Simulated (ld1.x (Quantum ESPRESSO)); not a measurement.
# A TM potential for neodymium, from input to tests, part 2 of 2

Task: generate the file, and judge it by its errors in other configurations, its logarithmic derivatives, its ghosts and its cutoff.

ld1.x (Quantum ESPRESSO) 7.5; PBEsol, scalar-relativistic. Step numbers count through all parts.

**3. Configuration tests**

Nd.test.in reads:

```
 &input
   title='Nd', zed=60., rel=1, dft='PBESOL', iswitch=2,
   config='[Xe] 4f4 5d0 6s2 6p0'
 /
 &test
   file_pseudo='Nd.UPF', nconf=8,
   configts(1)='4f4 5d0 6s2 6p0',
   configts(2)='4f4 5d0 6s1 6p0',
   configts(3)='4f4 5d0 6s0 6p0',
   configts(4)='4f3 5d0 6s0 6p0',
   configts(5)='4f4 5d1 6s0 6p0',
   configts(6)='4f3 5d1 6s1 6p0',
   configts(7)='4f4 5d0 6s1 6p1',
   configts(8)='4f3 5d0 6s2 6p0'
 /
```

The run is started by

```console
ld1.x < Nd.test.in > Nd.test.out
```

Nd.test.out, the pseudopotential blocks, each with the warnings that came before it:

```text
     ---------------------- Testing the pseudopotential ----------------------

     Nd
     scalar relativistic calculation

     atomic number is 60.00   valence charge is  6.00
     dft =PBESOL   lsd =0 sic =0 latt =0  beta=0.20 tr2=1.0E-14
     mesh =1257 r(mesh) = 100.04854 xmin = -7.00 dx = 0.01250

     n l     nl             e AE (Ry)        e PS (Ry)    De AE-PS (Ry)
     4 3     4F   1( 4.00)       -0.13127       -0.13126       -0.00001
     3 2     5D   1( 0.00)       -0.14202       -0.14202       -0.00000
     1 0     6S   1( 2.00)       -0.25871       -0.25871       -0.00000
     2 1     6P   1( 0.00)       -0.08940       -0.08940       -0.00000

     eps = 1.0E-14  iter =  7

     Etot =  -19240.940559 Ry,   -9620.470279 Ha, -261786.332642 eV
     Etotps =   -26.071547 Ry,     -13.035774 Ha,    -354.721471 eV

     Ekin =      83.937207 Ry,      41.968604 Ha,    1142.023886 eV
     Encl =     -45.958718 Ry,     -22.979359 Ha,    -625.300214 eV
     Ehrt =      18.142647 Ry,       9.071324 Ha,     246.843293 eV
     Ecxc =     -14.662228 Ry,      -7.331114 Ha,    -199.489780 eV
     (Ecc =      -7.641304 Ry,      -3.820652 Ha,    -103.965241 eV)
     Epseu=     -67.530456 Ry,     -33.765228 Ha,    -918.798656 eV

     ---------------------- End of pseudopotential test ----------------------

     ---------------------- Testing the pseudopotential ----------------------

     Nd
     scalar relativistic calculation

     atomic number is 60.00   valence charge is  6.00
     dft =PBESOL   lsd =0 sic =0 latt =0  beta=0.20 tr2=1.0E-14
     mesh =1257 r(mesh) = 100.04854 xmin = -7.00 dx = 0.01250

     n l     nl             e AE (Ry)        e PS (Ry)    De AE-PS (Ry)
     4 3     4F   1( 4.00)       -0.56565       -0.57394        0.00830  !
     3 2     5D   1( 0.00)       -0.53851       -0.54278        0.00428
     1 0     6S   1( 1.00)       -0.60250       -0.60474        0.00224
     2 1     6P   1( 0.00)       -0.38282       -0.38882        0.00599  !

     eps = 2.8E-15  iter = 10

     Etot =  -19240.513031 Ry,   -9620.256516 Ha, -261780.515835 eV
     Etotps =   -25.642908 Ry,     -12.821454 Ha,    -348.889541 eV
     dEtot_ae =       0.427527 Ry
     dEtot_ps =       0.428639 Ry,   Delta E=      -0.001112 Ry

     Ekin =      84.508062 Ry,      42.254031 Ha,    1149.790758 eV
     Encl =     -43.274837 Ry,     -21.637418 Ha,    -588.784148 eV
     Ehrt =      15.781917 Ry,       7.890958 Ha,     214.723913 eV
     Ecxc =     -14.381577 Ry,      -7.190789 Ha,    -195.671324 eV
     (Ecc =      -7.641304 Ry,      -3.820652 Ha,    -103.965241 eV)
     Epseu=     -68.276473 Ry,     -34.138236 Ha,    -928.948739 eV

     ---------------------- End of pseudopotential test ----------------------

     Warning: n=2, l=1 expected 0 nodes, found 1
     Warning: n=4, l=3 expected 0 nodes, found 1
     ---------------------- Testing the pseudopotential ----------------------

     Nd
     scalar relativistic calculation

     atomic number is 60.00   valence charge is  6.00
     dft =PBESOL   lsd =0 sic =0 latt =0  beta=0.20 tr2=1.0E-14
     mesh =1257 r(mesh) = 100.04854 xmin = -7.00 dx = 0.01250

     n l     nl             e AE (Ry)        e PS (Ry)    De AE-PS (Ry)
     4 3     4F   1( 4.00)       -1.07310       -1.08972        0.01662  !
     3 2     5D   1( 0.00)       -0.99284       -1.00361        0.01077  !
     1 0     6S   1( 0.00)       -0.97246       -0.97856        0.00611  !
     2 1     6P   1( 0.00)       -0.69662       -0.81523        0.11861  !

     eps = 5.0E-18  iter =  7

     Etot =  -19239.727324 Ry,   -9619.863662 Ha, -261769.825735 eV
     Etotps =   -24.853023 Ry,     -12.426511 Ha,    -338.142602 eV
     dEtot_ae =       1.213235 Ry
     dEtot_ps =       1.218524 Ry,   Delta E=      -0.005289 Ry

     Ekin =      85.070965 Ry,      42.535482 Ha,    1157.449437 eV
     Encl =     -40.122354 Ry,     -20.061177 Ha,    -545.892432 eV
     Ehrt =      13.490255 Ry,       6.745127 Ha,     183.544263 eV
     Ecxc =     -14.093345 Ry,      -7.046672 Ha,    -191.749727 eV
     (Ecc =      -7.641304 Ry,      -3.820652 Ha,    -103.965241 eV)
     Epseu=     -69.198543 Ry,     -34.599272 Ha,    -941.494144 eV

     ---------------------- End of pseudopotential test ----------------------

     Warning: n=1, l=0 expected 0 nodes, found 1
     ---------------------- Testing the pseudopotential ----------------------

     Nd
     scalar relativistic calculation

     atomic number is 60.00   valence charge is  6.00
     dft =PBESOL   lsd =0 sic =0 latt =0  beta=0.20 tr2=1.0E-14
     mesh =1257 r(mesh) = 100.04854 xmin = -7.00 dx = 0.01250

     n l     nl             e AE (Ry)        e PS (Ry)    De AE-PS (Ry)
     4 3     4F   1( 3.00)       -2.26620       -2.52296        0.25676  !
     3 2     5D   1( 0.00)       -1.76973       -1.84272        0.07298  !
     1 0     6S   1( 0.00)       -1.55530       -1.55530        0.00000
     2 1     6P   1( 0.00)       -1.19944       -1.19944        0.00000

     eps = 6.1E-17  iter =  7

     Etot =  -19238.074418 Ry,   -9619.037209 Ha, -261747.336810 eV
     Etotps =   -23.075742 Ry,     -11.537871 Ha,    -313.961465 eV
     dEtot_ae =       2.866141 Ry
     dEtot_ps =       2.995805 Ry,   Delta E=      -0.129664 Ry

     Ekin =      70.367216 Ry,      35.183608 Ha,     957.394742 eV
     Encl =     -31.288355 Ry,     -15.644178 Ha,    -425.699759 eV
     Ehrt =       8.320552 Ry,       4.160276 Ha,     113.206877 eV
     Ecxc =     -12.624172 Ry,      -6.312086 Ha,    -171.760617 eV
     (Ecc =      -7.641304 Ry,      -3.820652 Ha,    -103.965241 eV)
     Epseu=     -57.850982 Ry,     -28.925491 Ha,    -787.102708 eV

     ---------------------- End of pseudopotential test ----------------------

     ---------------------- Testing the pseudopotential ----------------------

     Nd
     scalar relativistic calculation

     atomic number is 60.00   valence charge is  6.00
     dft =PBESOL   lsd =0 sic =0 latt =0  beta=0.20 tr2=1.0E-14
     mesh =1257 r(mesh) = 100.04854 xmin = -7.00 dx = 0.01250

     n l     nl             e AE (Ry)        e PS (Ry)    De AE-PS (Ry)
     4 3     4F   1( 4.00)       -0.43461       -0.42396       -0.01065  !
     3 2     5D   1( 1.00)       -0.44653       -0.44562       -0.00092
     1 0     6S   1( 0.00)       -0.53465       -0.53539        0.00074
     2 1     6P   1( 0.00)       -0.33052       -0.33342        0.00290

     eps = 4.2E-15  iter = 10

     Etot =  -19240.436679 Ry,   -9620.218339 Ha, -261779.477004 eV
     Etotps =   -25.566320 Ry,     -12.783160 Ha,    -347.847503 eV
     dEtot_ae =       0.503880 Ry
     dEtot_ps =       0.505227 Ry,   Delta E=      -0.001347 Ry

     Ekin =      84.623267 Ry,      42.311633 Ha,    1151.358196 eV
     Encl =     -44.411860 Ry,     -22.205930 Ha,    -604.254140 eV
     Ehrt =      16.452198 Ry,       8.226099 Ha,     223.843554 eV
     Ecxc =     -14.594728 Ry,      -7.297364 Ha,    -198.571395 eV
     (Ecc =      -7.641304 Ry,      -3.820652 Ha,    -103.965241 eV)
     Epseu=     -67.635196 Ry,     -33.817598 Ha,    -920.223719 eV

     ---------------------- End of pseudopotential test ----------------------

     ---------------------- Testing the pseudopotential ----------------------

     Nd
     scalar relativistic calculation

     atomic number is 60.00   valence charge is  6.00
     dft =PBESOL   lsd =0 sic =0 latt =0  beta=0.20 tr2=1.0E-14
     mesh =1257 r(mesh) = 100.04854 xmin = -7.00 dx = 0.01250

     n l     nl             e AE (Ry)        e PS (Ry)    De AE-PS (Ry)
     4 3     4F   1( 3.00)       -0.95703       -1.14386        0.18683  !
     3 2     5D   1( 1.00)       -0.63188       -0.66690        0.03502  !
     1 0     6S   1( 1.00)       -0.64564       -0.64653        0.00089
     2 1     6P   1( 0.00)       -0.40696       -0.40696        0.00000

     eps = 3.7E-15  iter =  9

     Etot =  -19240.341314 Ry,   -9620.170657 Ha, -261778.179502 eV
     Etotps =   -25.401394 Ry,     -12.700697 Ha,    -345.603569 eV
     dEtot_ae =       0.599245 Ry
     dEtot_ps =       0.670153 Ry,   Delta E=      -0.070909 Ry

     Ekin =      71.369187 Ry,      35.684594 Ha,     971.027262 eV
     Encl =     -39.948818 Ry,     -19.974409 Ha,    -543.531353 eV
     Ehrt =      13.572336 Ry,       6.786168 Ha,     184.661036 eV
     Ecxc =     -13.673607 Ry,      -6.836803 Ha,    -186.038895 eV
     (Ecc =      -7.641304 Ry,      -3.820652 Ha,    -103.965241 eV)
     Epseu=     -56.720493 Ry,     -28.360246 Ha,    -771.721620 eV

     ---------------------- End of pseudopotential test ----------------------

     ---------------------- Testing the pseudopotential ----------------------

     Nd
     scalar relativistic calculation

     atomic number is 60.00   valence charge is  6.00
     dft =PBESOL   lsd =0 sic =0 latt =0  beta=0.20 tr2=1.0E-14
     mesh =1257 r(mesh) = 100.04854 xmin = -7.00 dx = 0.01250

     n l     nl             e AE (Ry)        e PS (Ry)    De AE-PS (Ry)
     4 3     4F   1( 4.00)       -0.21861       -0.22599        0.00738  !
     3 2     5D   1( 0.00)       -0.20897       -0.21056        0.00159
     1 0     6S   1( 1.00)       -0.30684       -0.30678       -0.00005
     2 1     6P   1( 1.00)       -0.13074       -0.13008       -0.00066

     eps = 5.6E-15  iter = 12

     Etot =  -19240.767931 Ry,   -9620.383965 Ha, -261783.983914 eV
     Etotps =   -25.898397 Ry,     -12.949198 Ha,    -352.365638 eV
     dEtot_ae =       0.172628 Ry
     dEtot_ps =       0.173151 Ry,   Delta E=      -0.000522 Ry

     Ekin =      84.455285 Ry,      42.227643 Ha,    1149.072693 eV
     Encl =     -45.367476 Ry,     -22.683738 Ha,    -617.255956 eV
     Ehrt =      17.658709 Ry,       8.829355 Ha,     240.258977 eV
     Ecxc =     -14.577975 Ry,      -7.288988 Ha,    -198.343459 eV
     (Ecc =      -7.641304 Ry,      -3.820652 Ha,    -103.965241 eV)
     Epseu=     -68.066940 Ry,     -34.033470 Ha,    -926.097893 eV

     ---------------------- End of pseudopotential test ----------------------

     ---------------------- Testing the pseudopotential ----------------------

     Nd
     scalar relativistic calculation

     atomic number is 60.00   valence charge is  6.00
     dft =PBESOL   lsd =0 sic =0 latt =0  beta=0.20 tr2=1.0E-14
     mesh =1257 r(mesh) = 100.04854 xmin = -7.00 dx = 0.01250

     n l     nl             e AE (Ry)        e PS (Ry)    De AE-PS (Ry)
     4 3     4F   1( 3.00)       -1.12626       -1.38538        0.25913  !
     3 2     5D   1( 0.00)       -0.74130       -0.80218        0.06088  !
     1 0     6S   1( 2.00)       -0.71500       -0.72126        0.00626  !
     2 1     6P   1( 0.00)       -0.45761       -0.45761        0.00000

     eps = 2.2E-15  iter =  9

     Etot =  -19240.335558 Ry,   -9620.167779 Ha, -261778.101187 eV
     Etotps =   -25.351960 Ry,     -12.675980 Ha,    -344.930981 eV
     dEtot_ae =       0.605001 Ry
     dEtot_ps =       0.719588 Ry,   Delta E=      -0.114587 Ry

     Ekin =      70.535418 Ry,      35.267709 Ha,     959.683258 eV
     Encl =     -38.220361 Ry,     -19.110180 Ha,    -520.014497 eV
     Ehrt =      12.691566 Ry,       6.345783 Ha,     172.677553 eV
     Ecxc =     -13.366924 Ry,      -6.683462 Ha,    -181.866260 eV
     (Ecc =      -7.641304 Ry,      -3.820652 Ha,    -103.965241 eV)
     Epseu=     -56.991660 Ry,     -28.495830 Ha,    -775.411035 eV

     ---------------------- End of pseudopotential test ----------------------
```

Energies count from the reference configuration 4f4 5d0 6s2 6p0; the error is all-electron less pseudo. A star marks tests that logged a warning.

```tsv
valence configuration	charge	ΔE all-electron (eV)	error AE − PS (meV)
4f4 5d0 6s1 6p0	+1	5.817	-15
4f4 5d0 6s0 6p0 *	+2	16.507	-72
4f3 5d0 6s0 6p0 *	+3	38.996	-1764
4f4 5d1 6s0 6p0	+1	6.856	-18
4f3 5d1 6s1 6p0	+1	8.153	-965
4f4 5d0 6s1 6p1	0	2.349	-7.1
4f3 5d0 6s2 6p0	+1	8.231	-1559
```

**4. Logarithmic derivatives**

Taken from the files of the generation run. The phase is arctan(r·u′/u) with u = r·R, unwrapped, with energies in Ry. A pole is an energy at which the radial function vanishes at the test radius. The pseudo phase is shifted by a multiple of π to meet the all-electron one at the reference energy. Levels narrower than the energy grid can be missing from the poles. The last column is the largest difference on the grid between −1 and +1 Ry.

```tsv
channel	radius (bohr)	reference (Ry)	poles AE	poles PS	window around the reference with phases within 0.05 rad (Ry)	largest difference near zero (rad)
s	4.54	-0.26	0.29, 3.17	-0.76, 0.32, 3.15	-0.7 to 1.1	3.021
p	4.54	-0.09	-1.61, 0.86, 3.93	0.17, 1.00, 3.74	-1.6 to 0.0	3.106
d	4.54	-0.14	0.02, 2.00	0.03, 2.12	below 0.5	0.354
f	4.54	-0.13	-0.13, 1.46, 3.81	-0.13, 1.48, 4.10	below 0.5	0.091
```

Phases (rad) along the scan:

```
E (Ry)    p AE     p PS    f AE    f PS
 -2.00   1.397   -1.740   1.424   1.424
 -1.52  -1.745   -1.770   1.406   1.406
 -1.04  -1.815   -1.823   1.379   1.379
 -0.56  -1.944   -1.952   1.331   1.332
 -0.08  -2.761   -2.761  -1.830  -1.827
  0.40  -4.495   -7.548  -2.258  -2.235
  0.88  -4.716   -7.822  -4.284  -4.253
  1.36  -4.834   -7.936  -4.678  -4.671
  1.84  -5.049   -8.097  -4.837  -4.826
  2.32  -6.895   -9.541  -5.286  -5.163
  2.80  -7.659  -10.800  -7.546  -7.412
  3.28  -7.780  -10.935  -7.771  -7.731
  3.76  -7.838  -10.998  -7.848  -7.817
  4.24  -7.880  -11.051  -7.907  -7.868
  4.72  -7.926  -11.129  -7.991  -7.915
```

**5. Plane-wave convergence, by spherical Bessel functions**

This step uses the generator's waves and projectors in a separate script. Basis: spherical Bessel functions vanishing at 20 bohr, q² up to the cutoff; potential fixed at the reference.

All-electron valence levels (Ry): 6s -0.2587, 6p -0.0894, 4f -0.1313, 5d -0.1420. The lowest levels of each channel (Ry) by cutoff; the last column sums, over occupied levels, occupation times the distance from the level at 400 Ry. A positive value at high cutoff is not a bound level.

```csv
cutoff (Ry),s #1,s #2,p #1,f #1,d #1,Σ f·Δε (mRy)
8,-0.7399,-0.2562,-0.0893,0.0912,-0.1354,895.2
18,-0.7763,-0.2584,-0.0893,0.0912,-0.1420,890.6
35,-0.7771,-0.2586,-0.0893,0.0912,-0.1420,890.2
55,-0.7773,-0.2587,-0.0893,0.0912,-0.1420,890.0
80,-0.7774,-0.2587,-0.0893,0.0912,-0.1420,889.8
120,-0.7774,-0.2587,-0.0893,-0.0133,-0.1420,471.8
180,-0.7774,-0.2587,-0.0893,-0.1298,-0.1420,5.9
200,-0.7774,-0.2587,-0.0893,-0.1309,-0.1420,1.4
260,-0.7774,-0.2587,-0.0893,-0.1311,-0.1420,0.8
350,-0.7774,-0.2587,-0.0893,-0.1313,-0.1420,0.0
400,-0.7774,-0.2587,-0.0893,-0.1313,-0.1420,0.0
```

The sum stays within 10 mRy from 180 Ry and within 1 mRy from 260 Ry. The sum leaves out empty levels, which can need more. Ghost test: ghost state, bound below the all-electron valence or empty levels of the same l: s at -10.6 eV.

**6. Outcome**

This closing draws on all 2 parts.

```
                                                quantity                                                           value
               cutoffs for 10 and 1 mRy, occupied levels                                               180 Ry and 260 Ry
                                            bound ghosts                                                  s at -10.58 eV
                            largest test error (AE − PS)  -1764 meV, for 4f3 5d0 6s0 6p0 (one of 2 tests with a warning)
largest phase difference near zero energy, channels read                                                       3.106 rad
```

What this shows: A bound ghost (s) makes it unfit for use: electrons can fall into a state that the atom doesn't have. By total energies transferability is poor: the largest error is 1764 meV on 39.0 eV, for 4f3 5d0 6s0 6p0. By its cutoff, 180 Ry for the looser tolerance, it is very hard. The slowest occupied level is 4f: taken alone it needs 200 Ry to come within 1 mRy, against 15 Ry for 6s. Near zero energy the largest phase difference among the channels read is 3.11 rad, in the p channel. A step near π is an extra or missing state, not a misfit of shape. The pseudo curves have poles with no partner nearby in the atom's: s at -0.76 Ry, p at 0.17 Ry. At positive energy that is a spurious or a displaced resonance.

Timing: the run behind this took 2 s on one thread of Arm Neoverse V1. The machine was shared, so the time is rough.
